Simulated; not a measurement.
# W started on a Ga site in zincblende GaP, 64 atoms, charge +3

Aim: let the atoms about the defect relax, then find its formation energy and its levels in the gap by PBEsol and HSE06.

Method: density functional theory, PAW datasets, plane waves.

### 1 The system as built

64 atoms (31 Ga, 1 W, 32 P); a = 10.877 Å, b = 10.877 Å, c = 10.877 Å, α = 90.00°, β = 90.00°, γ = 90.00°. All atoms were shaken off their sites by about 0.02 Å along each axis; atoms next to an added one may be pushed further to make room. Defect site 1: (0.500, 0.500, 0.500).

Steps to follow: (2) PBEsol relaxation at the single k point (¼, ¼, ¼), on 1 × NVIDIA GB200 with 8 threads of Arm Neoverse-V2; (3) HSE06 single point at the single k point (¼, ¼, ¼), on 1 × NVIDIA GB200 with 8 threads of Arm Neoverse-V2.

### 2 PBEsol relaxation in the fixed cell

The input, in.yaml:

```yaml
crystal:
  lattice:
    - [10.876976, 0.000000, 0.000000]
    - [0.000000, 10.876976, 0.000000]
    - [0.000000, 0.000000, 10.876976]
  atoms:
    - { symbol: Ga, position: [0.002092, 0.996657, 0.001045] }
    - { symbol: Ga, position: [0.000528, 0.001840, 0.500594] }
    - { symbol: Ga, position: [0.999668, 0.499201, 0.999363] }
    - { symbol: Ga, position: [0.999971, 0.499135, 0.500173] }
    - { symbol: Ga, position: [0.500332, 0.997440, 0.002545] }
    - { symbol: Ga, position: [0.500532, 0.001038, 0.501136] }
    - { symbol: Ga, position: [0.500443, 0.500342, 0.001920] }
    - { symbol: Ga, position: [0.251845, 0.251993, 0.998221] }
    - { symbol: Ga, position: [0.249454, 0.251553, 0.499656] }
    - { symbol: Ga, position: [0.249501, 0.750629, 0.999848] }
    - { symbol: Ga, position: [0.250164, 0.750016, 0.498958] }
    - { symbol: Ga, position: [0.748504, 0.249463, 0.998158] }
    - { symbol: Ga, position: [0.747612, 0.252456, 0.499161] }
    - { symbol: Ga, position: [0.752888, 0.748336, 0.998533] }
    - { symbol: Ga, position: [0.748110, 0.749391, 0.498114] }
    - { symbol: Ga, position: [0.251103, 0.000577, 0.249350] }
    - { symbol: Ga, position: [0.250880, 0.003592, 0.748210] }
    - { symbol: Ga, position: [0.249479, 0.500399, 0.248084] }
    - { symbol: Ga, position: [0.250381, 0.501529, 0.747043] }
    - { symbol: Ga, position: [0.747212, 0.001863, 0.251737] }
    - { symbol: Ga, position: [0.750456, 0.004051, 0.748230] }
    - { symbol: Ga, position: [0.749741, 0.501150, 0.252503] }
    - { symbol: Ga, position: [0.749548, 0.498910, 0.752382] }
    - { symbol: Ga, position: [0.997312, 0.248111, 0.250831] }
    - { symbol: Ga, position: [0.999765, 0.248268, 0.750812] }
    - { symbol: Ga, position: [0.001348, 0.751921, 0.248950] }
    - { symbol: Ga, position: [0.000701, 0.749175, 0.748741] }
    - { symbol: Ga, position: [0.498278, 0.248180, 0.248713] }
    - { symbol: Ga, position: [0.497205, 0.249721, 0.749379] }
    - { symbol: Ga, position: [0.499398, 0.747722, 0.250275] }
    - { symbol: Ga, position: [0.500567, 0.751358, 0.750903] }
    - { symbol: W, position: [0.498529, 0.498738, 0.499612] }
    - { symbol: P, position: [0.126040, 0.125255, 0.124339] }
    - { symbol: P, position: [0.126639, 0.128297, 0.627769] }
    - { symbol: P, position: [0.124959, 0.626984, 0.127422] }
    - { symbol: P, position: [0.124543, 0.626345, 0.624000] }
    - { symbol: P, position: [0.623975, 0.124069, 0.125547] }
    - { symbol: P, position: [0.625577, 0.124260, 0.622179] }
    - { symbol: P, position: [0.628367, 0.626969, 0.124232] }
    - { symbol: P, position: [0.623893, 0.626863, 0.625270] }
    - { symbol: P, position: [0.373640, 0.373549, 0.123021] }
    - { symbol: P, position: [0.376615, 0.374442, 0.625040] }
    - { symbol: P, position: [0.374943, 0.876817, 0.126383] }
    - { symbol: P, position: [0.374275, 0.877190, 0.626464] }
    - { symbol: P, position: [0.872879, 0.378428, 0.126178] }
    - { symbol: P, position: [0.875521, 0.376187, 0.625203] }
    - { symbol: P, position: [0.875546, 0.874782, 0.125133] }
    - { symbol: P, position: [0.875547, 0.874597, 0.627650] }
    - { symbol: P, position: [0.376873, 0.125947, 0.376176] }
    - { symbol: P, position: [0.376864, 0.125905, 0.875085] }
    - { symbol: P, position: [0.371356, 0.623676, 0.374372] }
    - { symbol: P, position: [0.374365, 0.626586, 0.877416] }
    - { symbol: P, position: [0.874457, 0.125890, 0.376317] }
    - { symbol: P, position: [0.871087, 0.124700, 0.876309] }
    - { symbol: P, position: [0.876894, 0.626115, 0.374267] }
    - { symbol: P, position: [0.875630, 0.622216, 0.870573] }
    - { symbol: P, position: [0.128210, 0.373457, 0.374796] }
    - { symbol: P, position: [0.125824, 0.377399, 0.877361] }
    - { symbol: P, position: [0.125679, 0.875468, 0.375975] }
    - { symbol: P, position: [0.125101, 0.875467, 0.874246] }
    - { symbol: P, position: [0.626492, 0.375330, 0.374025] }
    - { symbol: P, position: [0.623945, 0.376621, 0.875548] }
    - { symbol: P, position: [0.621295, 0.876229, 0.375970] }
    - { symbol: P, position: [0.622109, 0.873611, 0.875588] }
  symmetry: { detect: false }
kpoints:
  mp_grid: { grid: [1, 1, 1], shift: [0.25, 0.25, 0.25] }
hamiltonian:
  xc: pbesol
total_charge: 3
scf:
  occupations: { method: fermi_dirac, width: 0.01 }
relax:
  f_tol: 0.03
  max_steps: 80
  escape_saddle: false
  adjacent_minimum: "off"
output:
  forces: true
  eigenvalues: true
  populations: true
  charged_corrections: { epsilon: 11.1 }
```

Run with:

```console
$ dft run in.yaml --threads 8 --pin off --max-ram 118750MiB --runs-dir r --events-out ev --progress --plain --backend cuda --devices 0, --max-vram 170GiB
```

After this run come: Single point with HSE06.

Q: Predict the outcome of this session. Wanted: for each run, formation energy; host gap; top filled to lowest empty.

**Answer**, as computed:

```
             level         time  formation energy (eV)  host gap (eV)  top filled to lowest empty (eV)
PBEsol, relaxation  4.6 s (GPU)                   3.61           1.46                             0.51
             HSE06   23 s (GPU)                   3.10           2.29                             0.95
```

```
     quantity                             value
   relaxation  5 recorded steps, 0.86 eV gained
largest shift                      0.17 Å (P40)
```

**What this shows.** Relaxation gains 0.86 eV, with shifts up to 0.17 Å (P40). Part of this undoes the random shake of the start. The formation energy at E_F = VBM goes from 3.61 eV (PBEsol) to 3.10 eV (HSE06), as the host gap goes from 1.46 to 2.29 eV. The reservoirs are the elements' reference phases; where the defect changes the composition, the value depends on that choice. HSE06 puts 5 localised levels over 0.1 eV inside the gap, at 0.63 (empty), 0.63 (empty), 1.75 (empty), 1.94 (empty) eV (the lowest four), the tightest of them shared by about 6 atoms. No spin–orbit coupling is included; with elements this heavy it would shift the edges. The host's edges were read at Γ, so band-like levels at this k point need not coincide with them. One k point and a cell of this size can leave errors of several tenths of an eV. The dielectric constant of 11.1 in the correction is an assumed value.
